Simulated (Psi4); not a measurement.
# InCl (SMILES [Cl][In]) at HF/def2-QZVPPD (density fitting, core potential, sweep point 7)

Wanted: energy and one-electron properties of InCl. 

The results are computed with Psi4 1.11.

3 further runs of the same task are left out: 3 set aside as unsound or not needed.

### 1 The system as given

The species is InCl (2 atoms), meant as a singlet with charge 0. As SMILES, `[Cl][In]`. The shape is that of a PBE0-D4/def2-TZVP optimisation.

Bond lengths: Cl1–In2 2.414 Å.

### 2 Energy and one-electron properties at HF/def2-QZVPPD (density fitting, core potential, sweep point 7)

Contents of clin.py:

```python
import psi4

psi4.set_memory(1600000000)
psi4.set_num_threads(1)
psi4.set_output_file('output.dat', False)

mol = psi4.geometry("""
0 1
Cl     0.000000     0.000000    -0.013930
In     0.000000     0.000000     2.399590
symmetry c1
""")

psi4.set_options({
    'puream': True,
    'scf_type': 'df',
})

E, wfn = psi4.energy('hf/def2-QZVPPD', return_wfn=True)
psi4.oeprop(wfn, 'DIPOLE', 'QUADRUPOLE', 'MULLIKEN_CHARGES', 'LOWDIN_CHARGES')
print('E =', round(E, 9))
```

Started as:

```
python clin.py
```

output.dat:

```text
Psi4 1.11 release

   => Loading Basis Set <=

    Name: DEF2-QZVPPD
    Role: ORBITAL
    Keyword: BASIS

    !!!  WARNING: ECP capability is in beta. Please check occupations closely.  !!!

         ---------------------------------------------------------
                                   SCF
                              RHF Reference
                        1 Threads,   1525 MiB Core
         ---------------------------------------------------------

  ==> Geometry <==

    Molecular point group: c1
    Full point group: C_inf_v

    Geometry (in Angstrom), charge = 0, multiplicity = 1:

       Center              X                  Y                   Z               Mass
    ------------   -----------------  -----------------  -----------------  -----------------
         CL           0.000000000000     0.000000000000    -1.850388705174    34.968852682000
         IN           0.000000000000     0.000000000000     0.563131294826   114.903878776000

  Running in c1 symmetry.

  Rotational constants: A = ************  B =      0.10794  C =      0.10794 [cm^-1]
  Rotational constants: A = ************  B =   3236.10009  C =   3236.10009 [MHz]
  Nuclear repulsion =   78.274165620831809

  Charge       = 0
  Multiplicity = 1
  Electrons    = 38
  Nalpha       = 19
  Nbeta        = 19

  ==> Algorithm <==

  SCF Algorithm Type is DF.
  DIIS enabled.
  MOM disabled.
  Fractional occupation disabled.
  Guess Type is SAD.
  Energy threshold   = 1.00e-06
  Density threshold  = 1.00e-06
  Integral threshold = 1.00e-12

  ==> Primary Basis <==

  Basis Set: DEF2-QZVPPD
    Blend: DEF2-QZVPPD
    Number of shells: 49
    Number of basis functions: 167
    Number of Cartesian functions: 207
    Spherical Harmonics?: true
    Max angular momentum: 4

  Core potential: DEF2-QZVPPD
    Number of shells: 4
    Number of ECP primitives: 18
    Number of ECP core electrons: 28
    Max angular momentum: 3

   => Loading Basis Set <=

    Name: (DEF2-QZVPPD AUX)
    Role: JKFIT
    Keyword: DF_BASIS_SCF

  ==> Integral Setup <==

  DFHelper Memory: AOs need 0.079 GiB; user supplied 1.118 GiB.
  SCF_SUBTYPE=INCORE selected. In-core MEM_DF algorithm will be used.
  Using in-core AOs.

  ==> MemDFJK: Density-Fitted J/K Matrices <==

    J tasked:                   Yes
    K tasked:                   Yes
    wK tasked:                   No
    Memory [MiB]:              1144
    Algorithm:                 Core
    Schwarz Cutoff:           1E-12
    Mask sparsity (%):       1.0900
    Fitting Condition:        1E-10

   => Auxiliary Basis Set <=

  Basis Set: (DEF2-QZVPPD AUX)
    Blend: DEF2-UNIVERSAL-JKFIT
    Number of shells: 84
    Number of basis functions: 346
    Number of Cartesian functions: 464
    Spherical Harmonics?: true
    Max angular momentum: 5

  Minimum eigenvalue in the overlap matrix is 2.6257369080E-04.
  Reciprocal condition number of the overlap matrix is 4.3142519605E-05.
    Using symmetric orthogonalization.

  ==> Pre-Iterations <==

  SCF Guess: Superposition of Atomic Densities via on-the-fly atomic UHF (no occupation information).

   -------------------------
    Irrep   Nso     Nmo
   -------------------------
     A        167     167
   -------------------------
    Total     167     167
   -------------------------

  ==> Iterations <==

                           Total Energy        Delta E     RMS |[F,P]|

   @DF-RHF iter SAD:  -647.61549981203279   -6.47615e+02   0.00000e+00
   @DF-RHF iter   1:  -648.74111905747554   -1.12562e+00   2.85436e-03 ADIIS/DIIS
   @DF-RHF iter   2:  -648.80948330883939   -6.83643e-02   1.51684e-03 ADIIS/DIIS
   @DF-RHF iter   3:  -648.82525116779880   -1.57679e-02   1.11665e-04 ADIIS/DIIS
   @DF-RHF iter   4:  -648.82551455049122   -2.63383e-04   5.13354e-05 DIIS
   @DF-RHF iter   5:  -648.82557815710709   -6.36066e-05   1.18510e-05 DIIS
   @DF-RHF iter   6:  -648.82558624139119   -8.08428e-06   4.43038e-06 DIIS
   @DF-RHF iter   7:  -648.82558689137204   -6.49981e-07   1.34102e-06 DIIS
   @DF-RHF iter   8:  -648.82558697856814   -8.71961e-08   4.56592e-07 DIIS
  Energy and wave function converged.

  ==> Post-Iterations <==

    Orbital Energies [Eh]
    ---------------------

    Doubly Occupied:

       1A   -104.778969     2A    -10.504872     3A     -7.971305
       4A     -7.970696     5A     -7.970696     6A     -5.397898
       7A     -3.652885     8A     -3.652885     9A     -3.647576
      10A     -1.061870    11A     -1.039427    12A     -1.039427
      13A     -1.033786    14A     -1.033786    15A     -0.997542
      16A     -0.502852    17A     -0.424536    18A     -0.424536
      19A     -0.339060

    Virtual:

      20A      0.012095    21A      0.012095    22A      0.032729
      23A      0.046567    24A      0.074514    25A      0.074514
      26A      0.076482    27A      0.087509    28A      0.087509
      29A      0.088319    30A      0.088319    31A      0.111908
      32A      0.126839    33A      0.126839    34A      0.156884
      35A      0.184570    36A      0.230244    37A      0.230244
      38A      0.240345    39A      0.260716    40A      0.260716
      41A      0.284382    42A      0.284382    43A      0.307137
      44A      0.328037    45A      0.331001    46A      0.331001
      47A      0.424055    48A      0.424055    49A      0.462919
      50A      0.464994    51A      0.464994    52A      0.544800
      53A      0.544800    54A      0.580134    55A      0.594641
      56A      0.594641    57A      0.611821    58A      0.611821
      59A      0.645245    60A      0.645245    61A      0.661940
      62A      0.690581    63A      0.690581    64A      0.696357
      65A      0.696357    66A      0.709071    67A      0.771940
      68A      0.825790    69A      0.858865    70A      0.858865
      71A      1.084108    72A      1.364246    73A      1.364246
      74A      1.370942    75A      1.370942    76A      1.389893
      77A      1.389893    78A      1.399110    79A      1.416728
      80A      1.416728    81A      1.487097    82A      1.487097
      83A      1.501548    84A      1.501548    85A      1.531918
      86A      1.531918    87A      1.553683    88A      1.583227
      89A      1.583227    90A      1.623680    91A      1.623680
      92A      1.625395    93A      1.636288    94A      1.636288
      95A      1.672039    96A      1.672039    97A      1.737251
      98A      1.737251    99A      1.748227   100A      1.765965
     101A      1.765965   102A      1.831470   103A      1.841895
     104A      1.841895   105A      1.920603   106A      1.920603
     107A      2.222017   108A      2.307456   109A      2.307456
     110A      2.333666   111A      2.640183   112A      2.797160
     113A      3.180526   114A      3.180526   115A      3.198773
     116A      3.198773   117A      3.259141   118A      3.259141
     119A      3.509303   120A      3.786701   121A      3.786701
     122A      3.843274   123A      3.843274   124A      3.984564
     125A      4.003512   126A      4.003512   127A      4.005282
     128A      4.005282   129A      4.046504   130A      4.046504
     131A      4.140664   132A      4.140664   133A      4.278372
     134A      4.369945   135A      4.369945   136A      4.435149
     137A      4.435149   138A      4.453355   139A      4.453355
     140A      4.597610   141A      4.779517   142A      4.779517
     143A      5.367646   144A      8.970094   145A      9.018678
     146A      9.018678   147A      9.035403   148A      9.035403
     149A      9.119348   150A      9.119348   151A      9.345685
     152A     11.439023   153A     11.439023   154A     11.486156
     155A     11.486156   156A     11.567450   157A     12.888691
     158A     29.749720   159A     39.239168   160A     39.239168
     161A     39.250298   162A     43.345232   163A     43.345232
     164A     43.395413   165A     77.486409   166A    100.179034
     167A    530.338183

    Final Occupation by Irrep:
              A
    DOCC [    19 ]
    NA   [    19 ]
    NB   [    19 ]

  @DF-RHF Final Energy:  -648.82558697856814

   => Energetics <=

    Nuclear Repulsion Energy =             78.2741656208318091
    One-Electron Energy =               -1127.3101767106279567
    Two-Electron Energy =                 400.2104241112280079
    Total Energy =                       -648.8255869785681398

Computation Completed

Properties will be evaluated at   0.000000,   0.000000,   0.000000 [a0]

Properties computed using the SCF density matrix

 Multipole Moments:

 ------------------------------------------------------------------------------------
     Multipole            Electronic (a.u.)      Nuclear  (a.u.)        Total (a.u.)
 ------------------------------------------------------------------------------------

 L = 1.  Multiply by 2.5417464519 to convert [e a0] to [Debye]
 Dipole X            :         -0.0000020            0.0000000           -0.0000020
 Dipole Y            :         -0.0000004            0.0000000           -0.0000004
 Dipole Z            :         38.4766642          -37.0969316            1.3797326
 Magnitude           :                                                    1.3797326

 ------------------------------------------------------------------------------------

	total time  =          4 seconds =       0.07 minutes

Properties will be evaluated at   0.000000,   0.000000,   0.000000 [a0]
OEProp: No title given, name of density matrix used for the following properties is 'SCF density'

 Multipole Moments:

 ------------------------------------------------------------------------------------
     Multipole            Electronic (a.u.)      Nuclear  (a.u.)        Total (a.u.)
 ------------------------------------------------------------------------------------

 L = 1.  Multiply by 2.5417464519 to convert [e a0] to [Debye]
 Dipole X            :         -0.0000020            0.0000000           -0.0000020
 Dipole Y            :         -0.0000004            0.0000000           -0.0000004
 Dipole Z            :         38.4766642          -37.0969316            1.3797326
 Magnitude           :                                                    1.3797326

 L = 2.  Multiply by 1.3450342976 to convert [e a0^2] to [Debye ang]
 Quadrupole XX       :        -25.4360389            0.0000000          -25.4360389
 Quadrupole XY       :         -0.0000000            0.0000000           -0.0000000
 Quadrupole XZ       :         -0.0000117            0.0000000           -0.0000117
 Quadrupole YY       :        -25.4360389            0.0000000          -25.4360389
 Quadrupole YZ       :         -0.0000002            0.0000000           -0.0000002
 Quadrupole ZZ       :       -264.7871446          231.6421414          -33.1450032
 Traceless XX        :         79.7837019          -77.2140471            2.5696548
 Traceless YY        :         79.7837019          -77.2140471            2.5696548
 Traceless ZZ        :       -159.5674038          154.4280942           -5.1393096

 ------------------------------------------------------------------------------------
  Mulliken Charges: (a.u.)
   Center  Symbol    Alpha    Beta     Spin     Total
       1    CL     8.77354  8.77354  0.00000 -0.54708
       2    IN    10.22646 10.22646  0.00000  0.54708

   Total alpha = 19.00000, Total beta = 19.00000, Total charge = -0.00000

  Lowdin Charges: (a.u.)
   Center  Symbol    Alpha    Beta     Spin     Total
       1    CL     8.59909  8.59909  0.00000 -0.19819
       2    IN    10.40091 10.40091  0.00000  0.19819

  Total alpha = 19.00000, Total beta = 19.00000, Total charge = -0.00000
```

On the terminal:

```text
E = -648.825586979
```

It took 6 s on 1 thread of Intel Xeon at 2.70GHz, shared host; peak memory 0.32 GiB.

Atomic charges (e):

```tsv
atom	Löwdin	Mulliken
Cl1	-0.198	-0.547
In2	+0.198	+0.547
```

### 3 Outcome

Level: HF/def2-QZVPPD (density fitting, core potential, sweep point 7).

| quantity | value |
| --- | --- |
| total energy | -648.82559 Eh |
| dipole moment | 3.51 D |
| HOMO energy | -9.23 eV |
| LUMO energy | 0.33 eV |
| HOMO–LUMO gap | 9.56 eV |
